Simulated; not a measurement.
# TaAl3: a trial structure relaxed

The task: take a trial cell of TaAl3 to zero force and stress, then test the end with a random kick.

Method: DFT PBE, scalar-relativistic, plane waves, PAW.

1 further run of the same task is left out (it didn't finish).

## 1. The structure to begin with

It takes space group Fd-3m (No. 227, cubic). Conventional cell: a = 7.920 Å, b = 7.920 Å, c = 7.920 Å, α = 90.00°, β = 90.00°, γ = 90.00°. Ta (site symmetry -43m) has 16 Al at 3.28 to 3.43 Å and 4 Ta at 3.43 Å as nearest neighbours. Al (site symmetry -3m) is surrounded by 2 Al at 1.71 Å. Around Al (site symmetry -43m) lie 4 Al at 1.71 Å.

As a file:

```cif
data_structure
_symmetry_space_group_name_H-M 'Fd-3m:1'
_symmetry_Int_Tables_number 227
_cell_length_a 7.9196
_cell_length_b 7.9196
_cell_length_c 7.9196
_cell_angle_alpha 90.000
_cell_angle_beta 90.000
_cell_angle_gamma 90.000
_cell_volume 496.73
loop_
_atom_site_label
_atom_site_type_symbol
_atom_site_symmetry_multiplicity
_atom_site_Wyckoff_symbol
_atom_site_fract_x
_atom_site_fract_y
_atom_site_fract_z
_atom_site_occupancy
Ta1 Ta 8 a 0.50000 0.00000 0.50000 1
Al1 Al 16 d 0.12500 0.62500 0.12500 1
Al2 Al 8 b 0.00000 0.00000 0.50000 1
```

Recipe of the guess: random cell by space group and Wyckoff sites (Fd-3m, No. 227). Lengths come from tabulated atomic sizes and are only a guess.

## 2. A first look at the guess

input.yaml

```yaml
crystal:
  lattice:
    - [0.0, 3.95981969, 3.95981969]
    - [3.95981969, 0.0, 3.95981969]
    - [3.95981969, 3.95981969, 0.0]
  atoms:
    - { symbol: Ta, position: [0.5, 0.5, 0.5] }
    - { symbol: Ta, position: [0.75, 0.75, 0.75] }
    - { symbol: Al, position: [0.125, 0.125, 0.125] }
    - { symbol: Al, position: [0.125, 0.125, 0.625] }
    - { symbol: Al, position: [0.125, 0.625, 0.125] }
    - { symbol: Al, position: [0.625, 0.125, 0.125] }
    - { symbol: Al, position: [0.0, 0.0, 0.0] }
    - { symbol: Al, position: [0.25, 0.25, 0.25] }
basis:
  ecutwfc: 420
kpoints:
  mp_grid: { grid: [4, 4, 4] }
hamiltonian:
  xc: pbe
scf:
  occupations: { method: gaussian, width: 0.1 }
  lower_state_search: "off"
output:
  forces: true
  stress: true
  eigenvalues: true
```

Run with:

```
$ dft run input.yaml --threads 1 --pin off --max-ram 2560MiB --backend cpu --events-out ev --progress --plain --runs-dir out
```

The program printed, cut to the lines that bear on the results:

```text
Warning: RAYON_NUM_THREADS=1 ignored (pool sized by the plan → 1); use --threads N
[...]
Pseudopotentials: kind: paw
Pseudopotential: Ta, paw, valence charge 13, recommended cutoff 420 eV (normal), Ta.paw
Pseudopotential: Al, paw, valence charge 3, recommended cutoff 420 eV (normal), Al.paw
Functional definition: PBE
[...]
Crystal: 8 atoms, lattice volume = 124.181 Å³
Basis set: ecut = 420 eV, 2421 PW (Γ), exchange–correlation on 80×80×80 points (8 copies of the dense FFT grid, shifted against one another)
Bands: 30, of which v1, the nominal top of the filled ones, is band 22 counted from 1 (21 counted from 0)
Symmetry: 48 space group operations
Space group: Fd-3m (ITA 227), of the structure as read, at distance tolerance 5.0e-5 Å
[...]
Entropy (-TS):   -0.034251 eV (-4.281 meV/atom)
Fermi energy:    11.754180 eV
[...]
--- Forces (eV/Å), atoms counted from 1 ---
  atom   1  Ta     0.00000000     0.00000000     0.00000000
  atom   2  Ta    -0.00000000     0.00000000    -0.00000000
  atom   3  Al    -0.00000000     0.00000000     0.00000000
  atom   4  Al    -0.00000000     0.00000000    -0.00000000
  atom   5  Al    -0.00000000     0.00000000     0.00000000
  atom   6  Al    -0.00000000    -0.00000000    -0.00000000
  atom   7  Al     0.00000000    -0.00000000     0.00000000
  atom   8  Al    -0.00000000     0.00000000     0.00000000
[...]
--- Stress (GPa, compression-positive) ---
       93.153318       0.000000       0.000000
        0.000000      93.153318      -0.000000
        0.000000       0.000000      93.153318
  P = ⅓ Tr σ = 93.1533 GPa (931.533 kbar)
--- Band table (eV; the first three rows and the last of 8) ---
[...]
```

Wall time 1.3 s (1 thread of Intel Xeon 6975P-C (Granite Rapids), shared host); peak memory 0.49 GiB.

The probe gives pressure 93.2 GPa, largest force 0.00 eV/Å, gap on this mesh none (metal). A cheap, loose relaxation comes first.

## 3. A loose first relaxation

Changes to input.yaml since step 2:

```diff
@@ -27 +27,6 @@
   eigenvalues: true
+relax:
+  adjacent_minimum: "off"
+  f_tol: 0.04
+  max_steps: 70
+  cell: { stress_tol: 0.4 }
```

Run with:

```
$ dft run input.yaml --threads 1 --pin off --max-ram 2560MiB --backend cpu --events-out ev --progress --plain --runs-dir out
```

The program printed:

```text
Warning: RAYON_NUM_THREADS=1 ignored (pool sized by the plan → 1); use --threads N
Engine: dft, x86_64-unknown-linux-gnu
Pseudopotentials: kind: paw
Pseudopotential: Ta, paw, valence charge 13, recommended cutoff 420 eV (normal), Ta.paw
Pseudopotential: Al, paw, valence charge 3, recommended cutoff 420 eV (normal), Al.paw
Functional definition: PBE
  parameter kappa = 0.804
  parameter beta = 0.06672455060314922
  exchange = pbe_x(kappa = kappa, mu = beta*pi^2/3)
  correlation = pbe_c(beta = beta)
Crystal: 8 atoms, lattice volume = 124.181 Å³
Basis set: ecut = 420 eV, 2421 PW (Γ), exchange–correlation on 80×80×80 points (8 copies of the dense FFT grid, shifted against one another)
Bands: 30, of which v1, the nominal top of the filled ones, is band 22 counted from 1 (21 counted from 0)
Symmetry: 48 space group operations
Space group: Fd-3m (ITA 227), of the structure as read, at distance tolerance 5.0e-5 Å
k-points: 8 of 64
Non-local potential: Ta, projectors of the file, l = 0: 3, l = 1: 2, l = 2: 2, l = 3: 1
Non-local potential: Al, projectors of the file, l = 0: 2, l = 1: 2, l = 2: 1
PAW form: soft (Blöchl's): semilocal exchange-correlation on the pseudo side does not see the compensation charge
PAW one-centre angular grid: Ta, 590 points (default); XC on 64 Gauss nodes
PAW one-centre angular grid: Al, 110 points (default); XC on 64 Gauss nodes
Initial density: superposition of atomic densities (neutral atoms: chi_scale 0, normalization atom), corrected by the library's trained network
Initial wavefunctions: pseudopotential atomic-orbital guess
Functional: x = pbe(κ = 0.804, μ = 0.2195149727645171), c = pbe(β = 0.06672455060314922)
SCF iter   1: F=—  HF=-23041.095322 eV  |F-HF|=—  |Δ(HF+E_count)|=         —  Δρ=1.17e-2  dr2=5.32e-1  ethr=1.77e-3  ⟨swp⟩=8.6  Hψ=1402  notcnv=0
preconditioner: auto → Kerker (q_TF=auto, 2.295 Å⁻¹)  [metal: Δε(μ)=0.040 eV  Ē_g=5.396 eV  σ=0.100 eV  W_gap=0.22  n_scr=26 (ndim 8)  ℏωp=17.6 eV  f_vac=0.000  D(μ)=6.62/eV (n_scr^D=58)]
SCF iter   2: F=—  HF=-23041.036561 eV  |F-HF|=—  |Δ(HF+E_count)|=   5.88e-2  Δρ=6.90e-3  dr2=1.77e-1  ethr=1.21e-3  ⟨swp⟩=1.4  Hψ=307  notcnv=0
SCF iter   3: F=—  HF=-23041.002290 eV  |F-HF|=—  |Δ(HF+E_count)|=   3.43e-2  Δρ=9.72e-4  dr2=2.88e-3  ethr=4.03e-4  ⟨swp⟩=2.5  Hψ=310  notcnv=0
SCF iter   4: F=—  HF=-23041.001430 eV  |F-HF|=—  |Δ(HF+E_count)|=   8.60e-4  Δρ=2.26e-4  dr2=8.30e-5  ethr=6.54e-6  ⟨swp⟩=2.1  Hψ=316  notcnv=0
SCF iter   5: F=—  HF=-23041.001406 eV  |F-HF|=—  |Δ(HF+E_count)|=   2.44e-5  Δρ=4.87e-5  dr2=3.44e-6  ethr=1.89e-7  ⟨swp⟩=2.1  Hψ=312  notcnv=0  defer=18
SCF iter   6: F=-23041.001405 eV  HF=-23041.001405 eV  |F-HF|=1.08e-8  |Δ(HF+E_count)|=   3.45e-7  Δρ=4.26e-6  dr2=2.36e-8  ethr=2.27e-10  ⟨swp⟩=11.1  Hψ=1340  notcnv=0
SCF 1 converged in 6 iterations: F = -23041.001405 eV  dr2 = 2.36e-8
relax step   1: F+E_penalty+E_count = -23041.00140517 eV  Δ(F+E_penalty+E_count) = +0.000e0 eV  max|allowed force component| = 2.920e-17 eV/Å  Δτ_max = 0.0000 Å  P = +93.153 GPa  Ω = 124.181 Å³  (6 SCF iters, dr2 threshold 1.00e-7 eV, accepted)
Crystal: 8 atoms, lattice volume = 143.243 Å³
Basis set: ecut = 420 eV, 2741 PW (Γ), exchange–correlation on 80×80×80 points (8 copies of the dense FFT grid, shifted against one another)
Initial density: handed on by an earlier stage of this run
Initial wavefunctions: those handed on with the density
SCF iter   1: F=—  HF=-23050.304866 eV  |F-HF|=—  |Δ(HF+E_count)|=         —  Δρ=1.94e-2  dr2=1.76e0  ethr=3.10e-3  ⟨swp⟩=8.5  Hψ=1209  notcnv=0
preconditioner: auto → Resta (q_TF=auto, 2.241 Å⁻¹)  ε∞=13.3  [insulator: Δε(μ)=0.165 eV  Ē_g=4.678 eV  σ=0.100 eV  W_gap=0.66  n_scr=26 (ndim 8)  ℏωp=16.4 eV  f_vac=0.000  D(μ)=8.39/eV (n_scr^D=64)  ε∞_Penn≈13.3]
SCF iter   2: F=—  HF=-23050.091549 eV  |F-HF|=—  |Δ(HF+E_count)|=   2.13e-1  Δρ=1.06e-2  dr2=4.84e-1  ethr=3.10e-3  ⟨swp⟩=1.0  Hψ=304  notcnv=0
SCF iter   3: F=—  HF=-23050.012380 eV  |F-HF|=—  |Δ(HF+E_count)|=   7.92e-2  Δρ=1.36e-3  dr2=4.60e-3  ethr=1.10e-3  ⟨swp⟩=2.1  Hψ=312  notcnv=0  defer=12
SCF iter   4: F=—  HF=-23050.011415 eV  |F-HF|=—  |Δ(HF+E_count)|=   9.65e-4  Δρ=1.59e-4  dr2=4.98e-5  ethr=1.05e-5  ⟨swp⟩=2.1  Hψ=345  notcnv=0  defer=16
SCF iter   5: F=—  HF=-23050.011473 eV  |F-HF|=—  |Δ(HF+E_count)|=   5.81e-5  Δρ=3.50e-5  dr2=1.59e-6  ethr=1.13e-7  ⟨swp⟩=2.0  Hψ=344  notcnv=0  defer=16
SCF iter   6: F=-23050.011473 eV  HF=-23050.011473 eV  |F-HF|=1.03e-9  |Δ(HF+E_count)|=   6.67e-8  Δρ=4.82e-6  dr2=2.80e-8  ethr=1.82e-9  ⟨swp⟩=11.2  Hψ=1268  notcnv=0
SCF 2 converged in 6 iterations: F = -23050.011473 eV  dr2 = 2.80e-8
relax step   2: F+E_penalty+E_count = -23050.01147326 eV  Δ(F+E_penalty+E_count) = -9.010e0 eV  max|allowed force component| = 1.155e-16 eV/Å  Δτ_max = 0.0000 Å  P = +60.862 GPa  Ω = 143.243 Å³  energy of the carried Pulay correction = -7.890e-3 eV  (6 SCF iters, dr2 threshold 8.00e-7 eV, accepted)
Crystal: 8 atoms, lattice volume = 164.161 Å³
Basis set: ecut = 420 eV, 3143 PW (Γ), exchange–correlation on 80×80×80 points (8 copies of the dense FFT grid, shifted against one another)
SCF iter   1: F=—  HF=-23056.690115 eV  |F-HF|=—  |Δ(HF+E_count)|=         —  Δρ=1.82e-2  dr2=2.09e0  ethr=3.10e-3  ⟨swp⟩=8.0  Hψ=1140  notcnv=0
preconditioner: auto → Kerker (q_TF=auto, 2.191 Å⁻¹)  [metal: Δε(μ)=0.058 eV  Ē_g=4.178 eV  σ=0.100 eV  W_gap=0.32  n_scr=26 (ndim 8)  ℏωp=15.3 eV  f_vac=0.000  D(μ)=11.08/eV (n_scr^D=112)]
SCF iter   2: F=—  HF=-23056.477384 eV  |F-HF|=—  |Δ(HF+E_count)|=   2.13e-1  Δρ=1.00e-2  dr2=6.30e-1  ethr=3.10e-3  ⟨swp⟩=1.0  Hψ=304  notcnv=0
SCF iter   3: F=—  HF=-23056.389032 eV  |F-HF|=—  |Δ(HF+E_count)|=   8.84e-2  Δρ=1.31e-3  dr2=8.36e-3  ethr=1.43e-3  ⟨swp⟩=2.1  Hψ=306  notcnv=0  defer=2
SCF iter   4: F=—  HF=-23056.387779 eV  |F-HF|=—  |Δ(HF+E_count)|=   1.25e-3  Δρ=2.18e-4  dr2=9.20e-5  ethr=1.90e-5  ⟨swp⟩=2.6  Hψ=396  notcnv=0  defer=14
SCF iter   5: F=—  HF=-23056.387961 eV  |F-HF|=—  |Δ(HF+E_count)|=   1.81e-4  Δρ=6.18e-5  dr2=6.75e-6  ethr=2.09e-7  ⟨swp⟩=2.1  Hψ=332  notcnv=0  defer=14
SCF iter   6: F=-23056.387961 eV  HF=-23056.387961 eV  |F-HF|=3.82e-8  |Δ(HF+E_count)|=   5.80e-8  Δρ=6.79e-6  dr2=1.06e-7  ethr=1.82e-9  ⟨swp⟩=10.9  Hψ=1212  notcnv=0
SCF 3 converged in 6 iterations: F = -23056.387961 eV  dr2 = 1.06e-7
relax step   3: F+E_penalty+E_count = -23056.38796085 eV  Δ(F+E_penalty+E_count) = -6.376e0 eV  max|allowed force component| = 1.070e-16 eV/Å  Δτ_max = 0.0000 Å  P = +38.680 GPa  Ω = 164.161 Å³  energy of the carried Pulay correction = -1.536e-2 eV  (6 SCF iters, dr2 threshold 8.00e-7 eV, accepted)
[... from here on, the SCF cycles and remarks between the steps are left out ...]
relax step   4: F+E_penalty+E_count = -23060.73747069 eV  Δ(F+E_penalty+E_count) = -4.350e0 eV  max|allowed force component| = 1.025e-16 eV/Å  Δτ_max = 0.0000 Å  P = +23.561 GPa  Ω = 187.023 Å³  energy of the carried Pulay correction = -2.240e-2 eV  (6 SCF iters, dr2 threshold 8.00e-7 eV, accepted)
relax step   5: F+E_penalty+E_count = -23063.57964951 eV  Δ(F+E_penalty+E_count) = -2.842e0 eV  max|allowed force component| = 7.810e-17 eV/Å  Δτ_max = 0.0000 Å  P = +12.982 GPa  Ω = 212.580 Å³  energy of the carried Pulay correction = -2.917e-2 eV  (7 SCF iters, dr2 threshold 8.00e-7 eV, accepted)
relax step   6: F+E_penalty+E_count = -23065.14759347 eV  Δ(F+E_penalty+E_count) = -1.568e0 eV  max|allowed force component| = 7.296e-17 eV/Å  Δτ_max = 0.0000 Å  P = +5.715 GPa  Ω = 240.365 Å³  energy of the carried Pulay correction = -3.551e-2 eV  (7 SCF iters, dr2 threshold 8.00e-7 eV, accepted)
relax step   7: F+E_penalty+E_count = -23065.69921724 eV  Δ(F+E_penalty+E_count) = -5.516e-1 eV  max|allowed force component| = 8.157e-17 eV/Å  Δτ_max = 0.0000 Å  P = +0.558 GPa  Ω = 270.472 Å³  energy of the carried Pulay correction = -4.143e-2 eV  (7 SCF iters, dr2 threshold 8.00e-7 eV, accepted)
relax step   8: F+E_penalty+E_count = -23065.70554348 eV  Δ(F+E_penalty+E_count) = -6.326e-3 eV  max|allowed force component| = 8.956e-17 eV/Å  Δτ_max = 0.0000 Å  P = +0.050 GPa  Ω = 274.184 Å³  energy of the carried Pulay correction = -4.210e-2 eV  (6 SCF iters, dr2 threshold 7.78e-7 eV, accepted)
relax step   9: F+E_penalty+E_count = -23066.73531624 eV  Δ(F+E_penalty+E_count) = -1.030e0 eV  max|allowed force component| = 7.870e-17 eV/Å  Δτ_max = 0.0000 Å  P = +2.592 GPa  Ω = 274.184 Å³  stress off target by 2.59e0 GPa  SCF on the basis re-selected at this cell (its energy is not comparable with the rows above)  (7 SCF iters)
relax step  10: F+E_penalty+E_count = -23066.94438730 eV  Δ(F+E_penalty+E_count) = -2.091e-1 eV  max|allowed force component| = 6.328e-17 eV/Å  Δτ_max = 0.0000 Å  P = +0.762 GPa  Ω = 295.231 Å³  energy of the carried Pulay correction = -4.755e-3 eV  (8 SCF iters, dr2 threshold 8.00e-7 eV, accepted)
relax step  11: F+E_penalty+E_count = -23066.96563905 eV  Δ(F+E_penalty+E_count) = -2.125e-2 eV  max|allowed force component| = 5.446e-17 eV/Å  Δτ_max = 0.0000 Å  P = -0.090 GPa  Ω = 307.901 Å³  energy of the carried Pulay correction = -9.153e-3 eV  (7 SCF iters, dr2 threshold 8.00e-7 eV, accepted)
Basis set: ecut = 420 eV, 5985 PW (Γ), exchange–correlation on 108×108×108 points (8 copies of the dense FFT grid, shifted against one another)
iter 1 solved again at ethr=1.44e-5 eV; its pass at ethr=3.10e-3 eV (dr2=6.34e-3 eV) is discarded
SCF iter   1: F=—  HF=-23066.972613 eV  |F-HF|=—  |Δ(HF+E_count)|=         —  Δρ=2.26e-4  dr2=1.07e-5  ethr=1.44e-5  ⟨swp⟩=3.0  Hψ=1604  notcnv=0
eigensolver tolerance schedule: the retry pair's looser diagonalisation over-reported the residual by 592.95 of it (diagonalisation noise at an unbounded share of the residual, at the tolerance the schedule requests for it); recorded, not acted on — ethr = c·dr2/N_el stays at c = 1.0e-1
preconditioner: auto → Kerker (q_TF=auto, 1.973 Å⁻¹)  [metal: Δε(μ)=0.017 eV  Ē_g=2.992 eV  σ=0.100 eV  W_gap=0.10  n_scr=50 (ndim 8)  ℏωp=11.2 eV  f_vac=0.000  D(μ)=25.75/eV (n_scr^D=330)]
SCF iter   2: F=—  HF=-23066.974473 eV  |F-HF|=—  |Δ(HF+E_count)|=   1.86e-3  Δρ=1.15e-4  dr2=3.41e-6  ethr=2.43e-8  ⟨swp⟩=3.0  Hψ=463  notcnv=0
SCF iter   3: F=—  HF=-23066.975069 eV  |F-HF|=—  |Δ(HF+E_count)|=   5.96e-4  Δρ=4.44e-6  dr2=1.53e-7  ethr=7.75e-9  ⟨swp⟩=2.0  Hψ=356  notcnv=0
SCF iter   4: F=—  HF=-23066.975069 eV  |F-HF|=—  |Δ(HF+E_count)|=   1.86e-9  Δρ=1.83e-6  dr2=8.28e-9  ethr=3.48e-10  ⟨swp⟩=2.0  Hψ=269  notcnv=0
iter 5 did not close the SCF: its close was put off for the readings that it lacked (scf_convergence_deferred on its scf_iter line)
SCF iter   5: F=-23066.975069 eV  HF=-23066.975069 eV  |F-HF|=5.68e-10  |Δ(HF+E_count)|=   6.68e-8  Δρ=3.42e-7  dr2=1.02e-9  ethr=1.88e-11  ⟨swp⟩=2.1  Hψ=370  notcnv=0
SCF iter   6: F=-23066.975069 eV  HF=-23066.975069 eV  |F-HF|=4.73e-11  |Δ(HF+E_count)|=  4.00e-11  Δρ=1.15e-7  dr2=1.04e-10  ethr=2.32e-12  ⟨swp⟩=3.8  Hψ=717  notcnv=0
SCF 12 converged in 6 iterations: F = -23066.975069 eV  dr2 = 1.04e-10
relax step  12: F+E_penalty+E_count = -23066.97506898 eV  Δ(F+E_penalty+E_count) = -9.430e-3 eV  max|allowed force component| = 4.442e-17 eV/Å  Δτ_max = 0.0000 Å  P = -0.082 GPa  Ω = 307.901 Å³  stress off target by 8.20e-2 GPa  SCF on the basis re-selected at this cell (its energy is not comparable with the rows above)  (6 SCF iters)
basis re-selected at this cell: Δ(F+E_penalty+E_count) = -9.430e-3 eV, ΔP = +0.008 GPa vs the last step (what re-selecting the basis moved, of the pressure what is left beyond the Pulay correction that the steps carried, after the strain that the cell walked since its last selection, with what the two solves' SCF thresholds leave and, on support functions, any second-order correction that the steps lacked; it is no measure of the basis error at this ecutwfc). The dense FFT grid was sized anew with the basis: this SCF ran on 54×54×54 points, the steps before it on 50×50×50, so part of this shift can come from that change (see relax.cell in the input reference). This SCF's stress stands 8.20e-2 GPa from its target on what of the cell is left free (relax.cell.stress_tol is 4.00e-1 GPa) and its largest allowed force component is 4.44e-17 eV/Å (relax.f_tol is 4.00e-2 eV/Å): within both
SCF converged after 6 iterations
Free energy (F): -23066.975069 eV
Harris-Foulkes:  -23066.975069 eV  (|F-HF|=4.73e-11)
Internal energy: -23066.846389 eV  (E = F + TS)
E sigma→0 (E₀):  -23066.910729 eV
Entropy (-TS):   -0.128680 eV (-16.085 meV/atom)
Fermi energy:    2.876926 eV
--- Per-component energies (eV) ---
  E_band       = -655.886168
  E_kinetic    = 830.039580
  E_local      = -2812.995930  (includes V_loc(G=0)·N_el)
  E_nonlocal   = 98.122966
  E_hartree    = 1008.090279
  E_xc         = -647.666974
  E_vxc        = -544.222002  (∫ρ·V_xc dr)
  E_paw        = -19595.382138  (= ΣΔE_a)
  E_vpaw       = -243.012164  (= ΣTr[D̂ρ^β])
  E_aug_tail   = 0.000277  (compensation charges beyond the density's cutoff)
  E_ewald      = -1947.054451
  E_smearing   = -0.128680  (= −TS)
  E_closure    = -0.000000  (closes the sum)
  Σ components = -23066.975069   (vs F -23066.975069, Δ=0.00e0)
--- Forces (eV/Å), atoms counted from 1 ---
  atom   1  Ta    -0.00000000     0.00000000     0.00000000
  atom   2  Ta     0.00000000    -0.00000000     0.00000000
  atom   3  Al     0.00000000     0.00000000     0.00000000
  atom   4  Al     0.00000000    -0.00000000     0.00000000
  atom   5  Al    -0.00000000     0.00000000    -0.00000000
  atom   6  Al    -0.00000000    -0.00000000    -0.00000000
  atom   7  Al    -0.00000000    -0.00000000    -0.00000000
  atom   8  Al     0.00000000     0.00000000     0.00000000
  max |Σ_I F_I| component: 9.97e-18 eV/Å
--- Stress (GPa, compression-positive) ---
       -0.081980      -0.000000       0.000000
       -0.000000      -0.081980      -0.000000
        0.000000      -0.000000      -0.081980
  P = ⅓ Tr σ = -0.0820 GPa (-0.820 kbar)
--- Band table (eV; the first three rows and the last of 8) ---
  k-point 0: bands = ["-66.6044", "-66.6044", "-32.9837", "-32.9837", "-32.9837", "-32.9825", "-32.9825", "-32.9825", "-5.0799", "-3.0140", "-1.6277", "-1.6277", "-1.6277", "0.5629", "0.6609", "0.6609", "0.6609", "2.0209", "2.0209", "2.6230", "2.8520", "2.8520", "2.8520", "3.2746", "3.2746", "3.3219", "3.3219", "3.3219", "4.2001", "4.2001"]
  k-point 1: bands = ["-66.6044", "-66.6044", "-32.9838", "-32.9838", "-32.9837", "-32.9826", "-32.9825", "-32.9825", "-4.9435", "-3.4732", "-1.6766", "-1.6766", "-1.2281", "0.2175", "0.8333", "0.8333", "1.5083", "2.0193", "2.1822", "2.1822", "2.8114", "2.8114", "2.9593", "3.1912", "3.1912", "3.2124", "3.2401", "3.2401", "3.7292", "3.7292"]
  k-point 2: bands = ["-66.6044", "-66.6044", "-32.9838", "-32.9838", "-32.9836", "-32.9827", "-32.9825", "-32.9825", "-4.7339", "-3.8963", "-1.7214", "-1.7214", "-1.0752", "1.0097", "1.0097", "1.0382", "1.0936", "1.5302", "2.5284", "2.5284", "2.6988", "2.6988", "3.0483", "3.0796", "3.0796", "3.0946", "3.0946", "3.1373", "3.5496", "3.5496"]
  k-point 7: bands = ["-66.6044", "-66.6044", "-32.9839", "-32.9839", "-32.9831", "-32.9831", "-32.9824", "-32.9824", "-4.3585", "-4.3585", "-1.8671", "-1.8671", "0.0274", "0.0274", "0.7222", "0.7222", "1.7846", "1.7846", "2.5987", "2.5987", "2.8070", "2.8070", "2.9153", "2.9153", "3.0742", "3.0742", "3.3118", "3.3118", "3.6765", "3.6765"]
--- Relaxed structure (10 steps of the walk, 10 accepted, 2 SCFs on fresh bases) ---
  F+E_penalty+E_count = -23066.97506898 eV   max|allowed force component| = 4.442e-17 eV/Å   (the final SCF, on the basis selected at the relaxed cell)
  cell:  # Å, volume = 307.9008 Å³
    - [1.6663458312223535e-33, 5.359532763597623, 5.359532763597623]
    - [5.359532763597623, 2.0524796009112862e-33, 5.359532763597623]
    - [5.359532763597623, 5.359532763597623, 7.1096362896496284e-34]
  atoms:
    - { symbol: Ta, position: [0.5, 0.5, 0.5] }
    - { symbol: Ta, position: [0.75, 0.75, 0.75] }
    - { symbol: Al, position: [0.125, 0.125, 0.125] }
    - { symbol: Al, position: [0.125, 0.125, 0.625] }
    - { symbol: Al, position: [0.125, 0.625, 0.125] }
    - { symbol: Al, position: [0.625, 0.125, 0.125] }
    - { symbol: Al, position: [1.2269780964537353e-35, 5.341791472766332e-35, 3.3483571501300906e-35] }
    - { symbol: Al, position: [0.25, 0.25, 0.25] }
```

Run time: 19 s. Hardware: 1 thread of Intel Xeon 6975P-C (Granite Rapids), shared host; peak memory 0.66 GiB.

Relaxation path:

| step | E - E(step 1) (eV/cell) | largest force component (eV/Å) | pressure (GPa) | volume (Å³) |
| --- | --- | --- | --- | --- |
| 1 | 0.0000 | 0.0000 | 93.15 | 124.18 |
| 2 | -9.0101 | 0.0000 | 60.86 | 143.24 |
| 3 | -15.3866 | 0.0000 | 38.68 | 164.16 |
| 4 | -19.7361 | 0.0000 | 23.56 | 187.02 |
| 5 | -22.5782 | 0.0000 | 12.98 | 212.58 |
| 6 | -24.1462 | 0.0000 | 5.71 | 240.37 |
| 7 | -24.6978 | 0.0000 | 0.56 | 270.47 |
| 8 | -24.7041 | 0.0000 | 0.05 | 274.18 |
| 9 | -25.7339 | 0.0000 | 2.59 | 274.18 |
| 10 | -25.9430 | 0.0000 | 0.76 | 295.23 |
| 11 | -25.9642 | 0.0000 | -0.09 | 307.90 |
| 12 | -25.9737 | 0.0000 | -0.08 | 307.90 |

Step 1 is the start. Steps 9, 12 each repeat the geometry before them on a plane-wave basis chosen anew, so the energy can jump there without any move.

Lengths and angles in the start's conventional setting:

|  | before | after | change |
| --- | --- | --- | --- |
| a (Å) | 7.920 | 10.719 | +35.3 % |
| b (Å) | 7.920 | 10.719 | +35.3 % |
| c (Å) | 7.920 | 10.719 | +35.3 % |
| volume (Å³/atom) | 15.52 | 38.49 | +147.9 % |
| shortest distance (Å) | 1.715 | 2.321 | +35.3 % |
| space group (0.01 Å) | Fd-3m | Fd-3m | same |

Forces and stress were held to the start's 48 operations: a distortion of lower symmetry was not tested.

(Part 1 of 4 ends here.)
